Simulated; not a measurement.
# RaGe3 (TiAl3 type): from the first guess to the electronic structure

Task: find the zero-pressure cell of RaGe3 (TiAl3 type) and describe its electrons. The cell was built by placing the elements on the sites of a structure type; the runs don't test whether it is the stable form.

Computed with an electronic-structure code (DFT PBE, scalar-relativistic, plane waves, PAW, unless a step's input says otherwise).

### Step 1. The system as given

Symmetry: I4/mmm, No. 139, tetragonal system. The conventional cell has a = 4.924 Å, b = 4.924 Å, c = 10.968 Å, α = 90.00°, β = 90.00°, γ = 90.00°. Around Ra (site symmetry 4/mmm) lie 12 Ge at 3.48 to 3.69 Å. Ge (site symmetry 4/mmm) has 4 Ra at 3.48 Å and 8 Ge at 3.69 Å as nearest neighbours. Ge (site symmetry -4m2) has 8 Ge at 3.48 to 3.69 Å and 4 Ra at 3.69 Å as nearest neighbours.

Coordinates:

```xyz
4
Lattice="-2.4620 2.4620 5.4840 2.4620 -2.4620 5.4840 2.4620 2.4620 -5.4840" Properties=species:S:1:pos:R:3 pbc="T T T"
Ra    0.0000    0.0000    0.0000
Ge    0.0000    0.0000    5.4840
Ge    0.0000    2.4620    2.7420
Ge    2.4620    0.0000    2.7420
```

### Step 2. The first run (PBE, 6×6×6 mesh)

input.yaml reads:

```yaml
crystal:
  lattice:
    - [-2.4620208372, 2.4620208372, 5.4840129392]
    - [2.4620208372, -2.4620208372, 5.4840129392]
    - [2.4620208372, 2.4620208372, -5.4840129392]
  atoms:
    - { symbol: Ra, position: [0.0, 0.0, 0.0] }
    - { symbol: Ge, position: [0.5, 0.5, 0.0] }
    - { symbol: Ge, position: [0.75, 0.25, 0.5] }
    - { symbol: Ge, position: [0.25, 0.75, 0.5] }
basis:
  ecutwfc: 600
  ecutrho_ratio: 5
kpoints:
  mp_grid: { grid: [6, 6, 6] }
hamiltonian:
  xc: pbe
scf:
  occupations: { method: gaussian, width: 0.05 }
output:
  forces: true
  stress: true
  eigenvalues: true
```

Command:

```sh
$ dft run input.yaml --threads 2 --pin off --max-ram 3072MiB --backend cpu --events-out ev --progress --plain --runs-dir out
```

Standard output, cut to the lines that bear on the results:

```text
Warning: RAYON_NUM_THREADS=2 ignored (pool sized by the plan → 2); use --threads N
[...]
Pseudopotentials: kind: paw
Pseudopotential: Ra, paw, valence charge 20, recommended cutoff 540 eV (normal), Ra.paw
Pseudopotential: Ge, paw, valence charge 14, recommended cutoff 420 eV (normal), Ge.paw
Functional definition: PBE
[...]
Crystal: 4 atoms, lattice volume = 132.966 Å³
Basis set: ecut = 600 eV, 4365 PW (Γ), exchange–correlation on 120×120×120 points (8 copies of the dense FFT grid, shifted against one another)
Bands: 38, of which v1, the nominal top of the filled ones, is band 31 counted from 1 (30 counted from 0)
Symmetry: 16 space group operations
Space group: I4/mmm (ITA 139), of the structure as read, at distance tolerance 5.1e-5 Å
[...]
SCF converged after 11 iterations
Free energy (F): -28241.910047 eV
[...]
E sigma→0 (E₀):  -28241.909457 eV
Entropy (-TS):   -0.001180 eV (-0.295 meV/atom)
Fermi energy:    7.504265 eV
[...]
--- Forces (eV/Å), atoms counted from 1 ---
  atom   1  Ra     0.00000000     0.00000000     0.00000000
  atom   2  Ge     0.00000000     0.00000000     0.00000000
  atom   3  Ge     0.00000000    -0.00000000     0.00000000
  atom   4  Ge     0.00000000    -0.00000000     0.00000000
[...]
--- Stress (GPa, compression-positive) ---
       -4.013350       0.000000       0.000000
        0.000000      -4.013350       0.000000
       -0.000000      -0.000000      -7.185341
  P = ⅓ Tr σ = -5.0707 GPa (-50.707 kbar)
--- Band table (eV; the first three rows and the last of 30) ---
[...]
```

Run time: 11 s. Hardware: 2 threads of Arm Neoverse V1, shared host; peak memory 0.82 GiB.

Result: volume 33.242 Å³/atom, pressure -5.07 GPa, no gap.

### Step 3. Shape and atoms relaxed at this volume (PBE, 6×6×6 mesh)

input.yaml: that of step 2 with these lines changed.

```diff
@@ -23 +23,5 @@
   eigenvalues: true
+relax:
+  f_tol: 0.04
+  max_steps: 40
+  cell: { stress_tol: 0.4, fix: [volume] }
```

Command:

```sh
$ dft run input.yaml --threads 2 --pin off --max-ram 3072MiB --backend cpu --events-out ev --progress --plain --runs-dir out
```

Standard output:

```text
Warning: RAYON_NUM_THREADS=2 ignored (pool sized by the plan → 2); use --threads N
Engine: dft, aarch64-unknown-linux-gnu
[... 4 set-up lines as earlier in the session ...]
  parameter kappa = 0.804
  parameter beta = 0.06672455060314922
  exchange = pbe_x(kappa = kappa, mu = beta*pi^2/3)
  correlation = pbe_c(beta = beta)
Crystal: 4 atoms, lattice volume = 132.966 Å³
Basis set: ecut = 600 eV, 4365 PW (Γ), exchange–correlation on 120×120×120 points (8 copies of the dense FFT grid, shifted against one another)
Bands: 38, of which v1, the nominal top of the filled ones, is band 31 counted from 1 (30 counted from 0)
[... 2 set-up lines as earlier in the session ...]
k-points: 30 of 216
Non-local potential: Ra, projectors of the file, l = 0: 3, l = 1: 3, l = 2: 3, l = 3: 3
Non-local potential: Ge, projectors of the file, l = 0: 2, l = 1: 2, l = 2: 3, l = 3: 1
PAW form: soft (Blöchl's): semilocal exchange-correlation on the pseudo side does not see the compensation charge
PAW one-centre angular grid: Ra, 590 points (default); XC on 64 Gauss nodes
PAW one-centre angular grid: Ge, 590 points (default); XC on 64 Gauss nodes
Initial density: superposition of atomic densities (chi_scale 0.1, normalization cell, long waves kept (reshape's long-wave potential 0.00 eV rms))
Initial wavefunctions: pseudopotential atomic-orbital guess
Functional: x = pbe(κ = 0.804, μ = 0.2195149727645171), c = pbe(β = 0.06672455060314922)
SCF iter   1: F=—  HF=-28245.074421 eV  |F-HF|=—  |Δ(HF+E_count)|=         —  Δρ=4.63e-2  dr2=8.81e0  ethr=3.10e-3  ⟨swp⟩=10.1  Hψ=5743  notcnv=0
preconditioner: auto → Kerker (q_TF=auto, 2.403 Å⁻¹)  [metal: Δε(μ)=0.039 eV  Ē_g=17.887 eV  σ=0.050 eV  W_gap=0.41  n_scr=32 (ndim 8)  ℏωp=22.8 eV  f_vac=0.000  D(μ)=4.14/eV (n_scr^D=32)]
SCF iter   2: F=—  HF=-28243.220323 eV  |F-HF|=—  |Δ(HF+E_count)|=    1.85e0  Δρ=2.56e-2  dr2=3.40e0  ethr=3.10e-3  ⟨swp⟩=3.1  Hψ=2432  notcnv=0  defer=56
SCF iter   3: F=—  HF=-28242.163114 eV  |F-HF|=—  |Δ(HF+E_count)|=    1.06e0  Δρ=1.22e-2  dr2=4.54e-1  ethr=3.10e-3  ⟨swp⟩=4.0  Hψ=2436  notcnv=0  defer=57
SCF iter   4: F=—  HF=-28241.930769 eV  |F-HF|=—  |Δ(HF+E_count)|=   2.32e-1  Δρ=4.68e-3  dr2=6.76e-2  ethr=7.32e-4  ⟨swp⟩=3.2  Hψ=2383  notcnv=0  defer=65
SCF iter   5: F=—  HF=-28241.910189 eV  |F-HF|=—  |Δ(HF+E_count)|=   2.06e-2  Δρ=1.64e-3  dr2=4.69e-3  ethr=1.09e-4  ⟨swp⟩=3.2  Hψ=1661  notcnv=0  defer=65
SCF iter   6: F=—  HF=-28241.910123 eV  |F-HF|=—  |Δ(HF+E_count)|=   6.56e-5  Δρ=5.29e-4  dr2=9.33e-4  ethr=7.57e-6  ⟨swp⟩=2.9  Hψ=1779  notcnv=0  defer=65
SCF iter   7: F=—  HF=-28241.909988 eV  |F-HF|=—  |Δ(HF+E_count)|=   1.35e-4  Δρ=1.26e-4  dr2=5.30e-5  ethr=1.50e-6  ⟨swp⟩=2.0  Hψ=1366  notcnv=0  defer=65
SCF iter   8: F=—  HF=-28241.910049 eV  |F-HF|=—  |Δ(HF+E_count)|=   6.05e-5  Δρ=5.54e-5  dr2=4.89e-6  ethr=8.55e-8  ⟨swp⟩=2.0  Hψ=1887  notcnv=0  defer=65
SCF iter   9: F=—  HF=-28241.910048 eV  |F-HF|=—  |Δ(HF+E_count)|=   1.12e-6  Δρ=2.96e-5  dr2=2.23e-6  ethr=7.89e-9  ⟨swp⟩=2.0  Hψ=1824  notcnv=0  defer=65
SCF iter  10: F=—  HF=-28241.910047 eV  |F-HF|=—  |Δ(HF+E_count)|=   4.82e-7  Δρ=1.11e-5  dr2=3.30e-7  ethr=3.59e-9  ⟨swp⟩=2.0  Hψ=1780  notcnv=0  defer=65
SCF iter  11: F=-28241.910047 eV  HF=-28241.910047 eV  |F-HF|=8.70e-9  |Δ(HF+E_count)|=   7.71e-9  Δρ=2.63e-6  dr2=1.88e-8  ethr=1.61e-10  ⟨swp⟩=13.1  Hψ=6343  notcnv=0
SCF 1 converged in 11 iterations: F = -28241.910047 eV  dr2 = 1.88e-8
relax step   1: F+E_penalty+E_count = -28241.91004729 eV  Δ(F+E_penalty+E_count) = +0.000e0 eV  max|allowed force component| = 8.674e-18 eV/Å  Δτ_max = 0.0000 Å  P = -5.071 GPa  Ω = 132.966 Å³  fix = [volume]  reactions: volume -5.071 GPa  (11 SCF iters, dr2 threshold 1.00e-7 eV, accepted)
[... 13 lines left out ...]
relax step   2: F+E_penalty+E_count = -28241.97949370 eV  Δ(F+E_penalty+E_count) = -6.945e-2 eV  max|allowed force component| = 1.041e-17 eV/Å  Δτ_max = 0.0000 Å  P = -5.216 GPa  Ω = 132.966 Å³  energy of the carried Pulay correction = +2.826e-6 eV  fix = [volume]  reactions: volume -5.216 GPa  (6 SCF iters, dr2 threshold 4.00e-7 eV, accepted)
[... 10 lines left out ...]
relax step   3: F+E_penalty+E_count = -28242.01692243 eV  Δ(F+E_penalty+E_count) = -3.743e-2 eV  max|allowed force component| = 1.388e-17 eV/Å  Δτ_max = 0.0000 Å  P = -5.289 GPa  Ω = 132.966 Å³  energy of the carried Pulay correction = +6.271e-6 eV  fix = [volume]  reactions: volume -5.289 GPa  (7 SCF iters, dr2 threshold 4.00e-7 eV, accepted)
[... 9 lines left out ...]
relax step   4: F+E_penalty+E_count = -28242.01692807 eV  Δ(F+E_penalty+E_count) = -5.642e-6 eV  max|allowed force component| = 1.128e-17 eV/Å  Δτ_max = 0.0000 Å  P = -5.289 GPa  Ω = 132.966 Å³  fix = [volume]  reactions: volume -5.289 GPa  stress off target by 2.37e-1 GPa on what of the cell is left free  SCF on the basis re-selected at this cell (its energy is not comparable with the rows above)  (5 SCF iters)
basis re-selected at this cell: Δ(F+E_penalty+E_count) = -5.642e-6 eV, ΔP = +0.000 GPa vs the last step (what re-selecting the basis moved, of the pressure what is left beyond the Pulay correction that the steps carried, after the strain that the cell walked since its last selection, with what the two solves' SCF thresholds leave and, on support functions, any second-order correction that the steps lacked; it is no measure of the basis error at this ecutwfc). This SCF's stress stands 2.37e-1 GPa from its target on what of the cell is left free (relax.cell.stress_tol is 4.00e-1 GPa) and its largest allowed force component is 1.13e-17 eV/Å (relax.f_tol is 4.00e-2 eV/Å): within both
SCF converged after 5 iterations
Free energy (F): -28242.016928 eV
Harris-Foulkes:  -28242.016928 eV  (|F-HF|=2.22e-10)
Internal energy: -28242.013846 eV  (E = F + TS)
E sigma→0 (E₀):  -28242.015387 eV
Entropy (-TS):   -0.003082 eV (-0.770 meV/atom)
Fermi energy:    7.495417 eV
--- Per-component energies (eV) ---
  E_band       = -1084.393900
  E_kinetic    = 645.889705
  E_local      = -10297.207924  (includes V_loc(G=0)·N_el)
  E_nonlocal   = 1728.167435
  E_hartree    = 4278.802873
  E_xc         = -819.176053
  E_vxc        = -380.156617  (∫ρ·V_xc dr)
  E_paw        = -17475.785476  (= ΣΔE_a)
  E_vpaw       = -1338.693198  (= ΣTr[D̂ρ^β])
  E_aug_tail   = 0.000293  (compensation charges beyond the density's cutoff)
  E_ewald      = -6302.704699
  E_smearing   = -0.003082  (= −TS)
  E_closure    = 0.000000  (closes the sum)
  Σ components = -28242.016928   (vs F -28242.016928, Δ=0.00e0)
--- Forces (eV/Å), atoms counted from 1 ---
  atom   1  Ra    -0.00000000    -0.00000000     0.00000000
  atom   2  Ge     0.00000000     0.00000000    -0.00000000
  atom   3  Ge    -0.00000000    -0.00000000     0.00000000
  atom   4  Ge     0.00000000    -0.00000000     0.00000000
  max |Σ_I F_I| component: 2.43e-17 eV/Å
--- Stress (GPa, compression-positive) ---
       -5.170477       0.000000       0.000000
        0.000000      -5.170477       0.000000
       -0.000000       0.000000      -5.526362
  P = ⅓ Tr σ = -5.2891 GPa (-52.891 kbar)
--- Band table (eV; the first three rows and the last of 30) ---
  k-point 0: bands = ["-55.8900", "-55.8838", "-55.8838", "-55.8733", "-55.8732", "-21.8685", "-17.1308", "-17.1122", "-17.1122", "-17.0733", "-17.0657", "-17.0106", "-17.0081", "-17.0000", "-16.9903", "-16.9742", "-16.9742", "-16.9700", "-16.9700", "-16.9618", "-16.9543", "-3.7817", "-3.6666", "-3.6666", "-1.6770", "1.0744", "1.1753", "6.0005", "6.0810", "6.0810", "6.7425", "7.6361", "7.6361", "10.2213", "10.2720", "10.6900", "10.6900", "11.0045"]
[... 3 lines left out ...]
--- Relaxed structure (3 steps of the walk, 3 accepted, 1 SCFs on fresh bases) ---
  F+E_penalty+E_count = -28242.01692807 eV   max|allowed force component| = 1.128e-17 eV/Å   (the final SCF, on the basis selected at the relaxed cell)
  cell:  # Å, volume = 132.9664 Å³
    - [-2.5601857304137603, 2.5601857304137603, 5.07152970998785]
    - [2.5601857304137603, -2.5601857304137603, 5.07152970998785]
    - [2.5601857304137603, 2.5601857304137603, -5.07152970998785]
  atoms:
    - { symbol: Ra, position: [1.7214992842118143e-36, 1.791663775641028e-35, 2.8417884488952023e-35] }
    - { symbol: Ge, position: [0.5, 0.5, 1.6848471187730152e-35] }
    - { symbol: Ge, position: [0.75, 0.25, 0.5] }
    - { symbol: Ge, position: [0.25, 0.75, 0.5] }
```

Wall time 40 s (2 threads of Arm Neoverse V1, shared host); peak memory 0.84 GiB.

Relaxation path:

```tsv
step	energy from step 1 (meV/atom)	largest force component (eV/Å)	pressure (GPa)	volume (Å³/atom)
1	0.0	0.000	-5.07	33.242
2	-17.4	0.000	-5.22	33.242
3	-26.7	0.000	-5.29	33.242
4	-26.7	0.000	-5.29	33.242
```

Step 1 is the start. Step 4 repeats the geometry before it on a plane-wave basis chosen anew for the final cell, which leaves the energy as it was. The run keeps the 16 symmetry operations that it found, so it can't reach a distortion that breaks them.

Result: volume 33.242 Å³/atom, pressure -5.29 GPa, metallic.

### Step 4. Next volume: 32.069 Å³/atom, shape and atoms relaxed (PBE, 6×6×6 mesh)

input.yaml: that of step 3 with these lines changed.

```diff
@@ -2,5 +2,5 @@
   lattice:
-    - [-2.4620208372, 2.4620208372, 5.4840129392]
-    - [2.4620208372, -2.4620208372, 5.4840129392]
-    - [2.4620208372, 2.4620208372, -5.4840129392]
+    - [-2.5297336387, 2.5297336387, 5.011206474]
+    - [2.5297336387, -2.5297336387, 5.011206474]
+    - [2.5297336387, 2.5297336387, -5.011206474]
   atoms:
```

Command:

```sh
$ dft run input.yaml --threads 2 --pin off --max-ram 3072MiB --backend cpu --events-out ev --progress --plain --runs-dir out
```

Standard output:

```text
Warning: RAYON_NUM_THREADS=2 ignored (pool sized by the plan → 2); use --threads N
[... 9 set-up lines as earlier in the session ...]
Crystal: 4 atoms, lattice volume = 128.278 Å³
Basis set: ecut = 600 eV, 4285 PW (Γ), exchange–correlation on 120×120×120 points (8 copies of the dense FFT grid, shifted against one another)
Bands: 38, of which v1, the nominal top of the filled ones, is band 31 counted from 1 (30 counted from 0)
[... 1 set-up line as earlier in the session ...]
Space group: I4/mmm (ITA 139), of the structure as read, at distance tolerance 5.0e-5 Å
k-points: 30 of 216
[... 8 set-up lines as earlier in the session ...]
SCF iter   1: F=—  HF=-28245.034963 eV  |F-HF|=—  |Δ(HF+E_count)|=         —  Δρ=4.55e-2  dr2=7.05e0  ethr=3.10e-3  ⟨swp⟩=10.4  Hψ=5769  notcnv=0  defer=1
preconditioner: auto → Kerker (q_TF=auto, 2.417 Å⁻¹)  [metal: Δε(μ)=0.024 eV  Ē_g=17.921 eV  σ=0.050 eV  W_gap=0.27  n_scr=30 (ndim 8)  ℏωp=23.2 eV  f_vac=0.000  D(μ)=2.34/eV (n_scr^D=14)]
SCF iter   2: F=—  HF=-28243.371418 eV  |F-HF|=—  |Δ(HF+E_count)|=    1.66e0  Δρ=2.54e-2  dr2=2.86e0  ethr=3.10e-3  ⟨swp⟩=3.0  Hψ=2438  notcnv=0  defer=55
SCF iter   3: F=—  HF=-28242.399317 eV  |F-HF|=—  |Δ(HF+E_count)|=   9.72e-1  Δρ=1.21e-2  dr2=4.15e-1  ethr=3.10e-3  ⟨swp⟩=4.1  Hψ=2266  notcnv=0  defer=55
SCF iter   4: F=—  HF=-28242.177100 eV  |F-HF|=—  |Δ(HF+E_count)|=   2.22e-1  Δρ=4.51e-3  dr2=4.70e-2  ethr=6.70e-4  ⟨swp⟩=3.3  Hψ=2398  notcnv=0  defer=55
SCF iter   5: F=—  HF=-28242.164004 eV  |F-HF|=—  |Δ(HF+E_count)|=   1.31e-2  Δρ=1.50e-3  dr2=2.78e-3  ethr=7.57e-5  ⟨swp⟩=3.1  Hψ=2334  notcnv=0  defer=55
SCF iter   6: F=—  HF=-28242.163891 eV  |F-HF|=—  |Δ(HF+E_count)|=   1.13e-4  Δρ=4.54e-4  dr2=3.91e-4  ethr=4.48e-6  ⟨swp⟩=2.0  Hψ=2014  notcnv=0  defer=55
SCF iter   7: F=—  HF=-28242.163856 eV  |F-HF|=—  |Δ(HF+E_count)|=   3.43e-5  Δρ=9.53e-5  dr2=1.83e-5  ethr=6.31e-7  ⟨swp⟩=3.0  Hψ=2049  notcnv=0  defer=55
SCF iter   8: F=—  HF=-28242.163822 eV  |F-HF|=—  |Δ(HF+E_count)|=   3.47e-5  Δρ=6.30e-5  dr2=5.68e-6  ethr=2.95e-8  ⟨swp⟩=2.1  Hψ=1890  notcnv=0  defer=55
SCF iter   9: F=—  HF=-28242.163817 eV  |F-HF|=—  |Δ(HF+E_count)|=   4.56e-6  Δρ=2.39e-5  dr2=1.08e-6  ethr=9.16e-9  ⟨swp⟩=2.0  Hψ=1827  notcnv=0  defer=55
SCF iter  10: F=-28242.163817 eV  HF=-28242.163817 eV  |F-HF|=4.51e-9  |Δ(HF+E_count)|=   2.58e-7  Δρ=5.56e-6  dr2=6.05e-8  ethr=1.61e-10  ⟨swp⟩=12.0  Hψ=6858  notcnv=0
SCF 1 converged in 10 iterations: F = -28242.163817 eV  dr2 = 6.05e-8
relax step   1: F+E_penalty+E_count = -28242.16381748 eV  Δ(F+E_penalty+E_count) = +0.000e0 eV  max|allowed force component| = 3.990e-17 eV/Å  Δτ_max = 0.0000 Å  P = -4.726 GPa  Ω = 128.278 Å³  fix = [volume]  reactions: volume -4.726 GPa  (10 SCF iters, dr2 threshold 1.00e-7 eV, accepted)
Initial density: handed on by an earlier stage of this run
Initial wavefunctions: pseudopotential atomic-orbital guess (no wavefunctions were taken with the density)
iter 1 solved again at ethr=1.48e-7 eV; its pass at ethr=3.10e-3 eV (dr2=9.19e-5 eV) is discarded
SCF iter   1: F=—  HF=-28242.163847 eV  |F-HF|=—  |Δ(HF+E_count)|=         —  Δρ=5.57e-6  dr2=5.77e-8  ethr=1.48e-7  ⟨swp⟩=3.7  Hψ=8192  notcnv=0
preconditioner: auto → Kerker (q_TF=auto, 2.417 Å⁻¹)  [metal: Δε(μ)=0.030 eV  Ē_g=8.670 eV  σ=0.050 eV  W_gap=0.32  n_scr=30 (ndim 8)  ℏωp=14.7 eV  f_vac=0.000  D(μ)=2.40/eV (n_scr^D=14)]
SCF iter   2: F=—  HF=-28242.163817 eV  |F-HF|=—  |Δ(HF+E_count)|=   2.97e-5  Δρ=3.90e-6  dr2=3.56e-8  ethr=9.30e-11  ⟨swp⟩=3.0  Hψ=2823  notcnv=0
SCF iter   3: F=—  HF=-28242.163817 eV  |F-HF|=—  |Δ(HF+E_count)|=   7.95e-9  Δρ=1.81e-6  dr2=7.05e-9  ethr=5.74e-11  ⟨swp⟩=3.0  Hψ=1971  notcnv=0
SCF iter   4: F=-28242.163817 eV  HF=-28242.163817 eV  |F-HF|=7.28e-12  |Δ(HF+E_count)|=  9.53e-10  Δρ=8.01e-7  dr2=5.58e-10  ethr=4.13e-12  ⟨swp⟩=6.8  Hψ=4857  notcnv=0
SCF 2 converged in 4 iterations: F = -28242.163817 eV  dr2 = 5.58e-10
relax step   2: F+E_penalty+E_count = -28242.16381749 eV  Δ(F+E_penalty+E_count) = -9.797e-9 eV  max|allowed force component| = 2.776e-17 eV/Å  Δτ_max = 0.0000 Å  P = -4.726 GPa  Ω = 128.278 Å³  fix = [volume]  reactions: volume -4.726 GPa  stress off target by 2.33e-1 GPa on what of the cell is left free  SCF on the basis re-selected at this cell (its energy is not comparable with the rows above)  (4 SCF iters)
basis re-selected at this cell: Δ(F+E_penalty+E_count) = -9.797e-9 eV, ΔP = +0.000 GPa vs the last step (what re-selecting the basis moved, of the pressure what is left beyond the Pulay correction that the steps carried, after the strain that the cell walked since its last selection, with what the two solves' SCF thresholds leave and, on support functions, any second-order correction that the steps lacked; it is no measure of the basis error at this ecutwfc). This SCF's stress stands 2.33e-1 GPa from its target on what of the cell is left free (relax.cell.stress_tol is 4.00e-1 GPa) and its largest allowed force component is 2.78e-17 eV/Å (relax.f_tol is 4.00e-2 eV/Å): within both
SCF converged after 4 iterations
Free energy (F): -28242.163817 eV
Harris-Foulkes:  -28242.163817 eV  (|F-HF|=7.28e-12)
Internal energy: -28242.160820 eV  (E = F + TS)
E sigma→0 (E₀):  -28242.162319 eV
Entropy (-TS):   -0.002998 eV (-0.749 meV/atom)
Fermi energy:    7.891083 eV
--- Per-component energies (eV) ---
  E_band       = -1058.518484
  E_kinetic    = 647.127688
  E_local      = -10172.713012  (includes V_loc(G=0)·N_el)
  E_nonlocal   = 1728.508743
  E_hartree    = 4229.385039
  E_xc         = -819.893685
  E_vxc        = -381.147754  (∫ρ·V_xc dr)
  E_paw        = -17476.001328  (= ΣΔE_a)
  E_vpaw       = -1339.065111  (= ΣTr[D̂ρ^β])
  E_aug_tail   = 0.000296  (compensation charges beyond the density's cutoff)
  E_ewald      = -6378.574561
  E_smearing   = -0.002998  (= −TS)
  E_closure    = -0.000000  (closes the sum)
  Σ components = -28242.163817   (vs F -28242.163817, Δ=0.00e0)
--- Forces (eV/Å), atoms counted from 1 ---
  atom   1  Ra     0.00000000     0.00000000     0.00000000
  atom   2  Ge    -0.00000000     0.00000000     0.00000000
  atom   3  Ge     0.00000000    -0.00000000     0.00000000
  atom   4  Ge    -0.00000000    -0.00000000    -0.00000000
  max |Σ_I F_I| component: 4.16e-17 eV/Å
--- Stress (GPa, compression-positive) ---
       -4.609295       0.000000       0.000000
        0.000000      -4.609295      -0.000000
        0.000000      -0.000000      -4.958722
  P = ⅓ Tr σ = -4.7258 GPa (-47.258 kbar)
--- Band table (eV; the first three rows and the last of 30) ---
  k-point 0: bands = ["-55.4026", "-55.3962", "-55.3962", "-55.3855", "-55.3854", "-21.3947", "-16.7206", "-16.7024", "-16.7024", "-16.6654", "-16.6573", "-16.5988", "-16.5957", "-16.5863", "-16.5756", "-16.5619", "-16.5619", "-16.5569", "-16.5569", "-16.5494", "-16.5410", "-3.3418", "-3.2154", "-3.2154", "-1.4117", "1.5070", "1.6193", "6.3321", "6.3966", "6.3966", "7.0687", "8.0277", "8.0277", "10.7115", "10.7260", "11.2263", "11.2263", "11.4221"]
[... 3 lines left out ...]
--- Relaxed structure (1 steps of the walk, 1 accepted, 1 SCFs on fresh bases) ---
  F+E_penalty+E_count = -28242.16381749 eV   max|allowed force component| = 2.776e-17 eV/Å   (the final SCF, on the basis selected at the relaxed cell)
  cell:  # Å, volume = 128.2779 Å³
    - [-2.5297336387, 2.5297336387, 5.011206474]
    - [2.5297336387, -2.5297336387, 5.011206474]
    - [2.5297336387, 2.5297336387, -5.011206474]
  atoms:
    - { symbol: Ra, position: [0.0, 0.0, 0.0] }
    - { symbol: Ge, position: [0.5000000000000001, 0.5000000000000001, 0.0] }
    - { symbol: Ge, position: [0.75, 0.25000000000000006, 0.5] }
    - { symbol: Ge, position: [0.25000000000000006, 0.75, 0.5] }
```

It took 21 s on 2 threads of Arm Neoverse V1, shared host; peak memory 0.81 GiB.

Relaxation path:

```tsv
step	energy from step 1 (meV/atom)	largest force component (eV/Å)	pressure (GPa)	volume (Å³/atom)
1	0.0	0.000	-4.73	32.069
2	0.0	0.000	-4.73	32.069
```

Step 1 is the start. Step 2 repeats the geometry before it on a plane-wave basis chosen anew for the final cell, which leaves the energy as it was. The run keeps the 16 symmetry operations that it found, so it can't reach a distortion that breaks them.

Result: volume 32.069 Å³/atom, pressure -4.73 GPa, a metal on this mesh.

[end of part 1 of 3]
